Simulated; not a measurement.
Task: an atomisation energy of ClFHSSn, SMILES [F][Sn]([SH])[Cl], with the Python package of the program (0.2.0). Give the script and its output. Settings (for the species named): r2scan0, def2-SVPD basis, multiplicity 2.

```
atom    x (Å)    y (Å)    z (Å)
   F  -1.2724  -1.0388   1.7751
  Sn  -0.1052  -0.7633   0.2680
   S   0.9691   1.3816   0.4428
  Cl  -1.2350  -0.8329  -1.7548
   H   1.6933   1.1798  -0.7726
```

Script `clfhssn.py`:
```python
from collections import Counter

import dft as az
from ase import Atoms

BASIS = 'def2-SVPD'
FUNCTIONAL = 'R2SCAN0'


def total_energy(molecule, charge=0, unpaired=0):
    calc = (
        molecule.calculation()
        .basis(gaussian=BASIS)
        .functional(FUNCTIONAL)
    )
    if charge:
        calc = calc.charge(charge)
    if unpaired:
        calc = calc.spin('collinear', total=unpaired)
    report = calc.run(threads=1, backend='cpu').report
    if report['published_state_doubts']:
        print('  doubts:', report['published_state_doubts'])
    return report['free_energy_ev']

atoms = Atoms(['F', 'Sn', 'S', 'Cl', 'H'], positions=[
    (-1.2724, -1.0388, 1.7751),
    (-0.1052, -0.7633, 0.268),
    (0.9691, 1.3816, 0.4428),
    (-1.235, -0.8329, -1.7548),
    (1.6933, 1.1798, -0.7726),
])
system = az.Crystal.molecule_from_ase(atoms)

unpaired = {'F': 1, 'Sn': 2, 'S': 2, 'Cl': 1, 'H': 1}
counts = Counter(site.symbol for site in system.cartesian_sites)
atom_energy = {s: total_energy(az.Crystal.molecule().atom(s, (0, 0, 0)), 0, unpaired[s]) for s in counts}
whole = total_energy(system, 0, 1)
for s, e in atom_energy.items():
    print(f'{s:2s} x{counts[s]}  {e:14.5f} eV')
print(f'ClFHSSn: {whole:.5f} eV')
split = sum(counts[s] * e for s, e in atom_energy.items()) - whole
print(f'atomisation energy (no zero-point term): {96.485332 * split:.1f} kJ/mol, {split / sum(counts.values()):.3f} eV an atom')
```

```console
$ python clfhssn.py
F  x1     -2710.29840 eV
Sn x1     -5831.43948 eV
S  x1    -10828.88280 eV
Cl x1    -12516.33324 eV
H  x1       -13.58464 eV
ClFHSSn: -31913.96107 eV
atomisation energy (no zero-point term): 1295.1 kJ/mol, 2.685 eV an atom
```

1295.1 kJ/mol from the electronic energies, without the zero-point term.

Total energies depend on the basis set; only differences at equal settings carry meaning. The geometry is a force-field or estimated start, not a minimum of this method, and the basis set is short of its limit. All parts are taken at fixed geometry, without zero-point energy. def2 sets replace the cores of elements past krypton by effective core potentials. The run takes the species as open-shell (spin multiplicity 2), which needn't be its ground state. The spin-orbit lowering of heavy atoms is left out. Wall time of the script: 25 s on 1 thread of Arm Neoverse V2, on a shared host, peak memory 0.53 GiB.
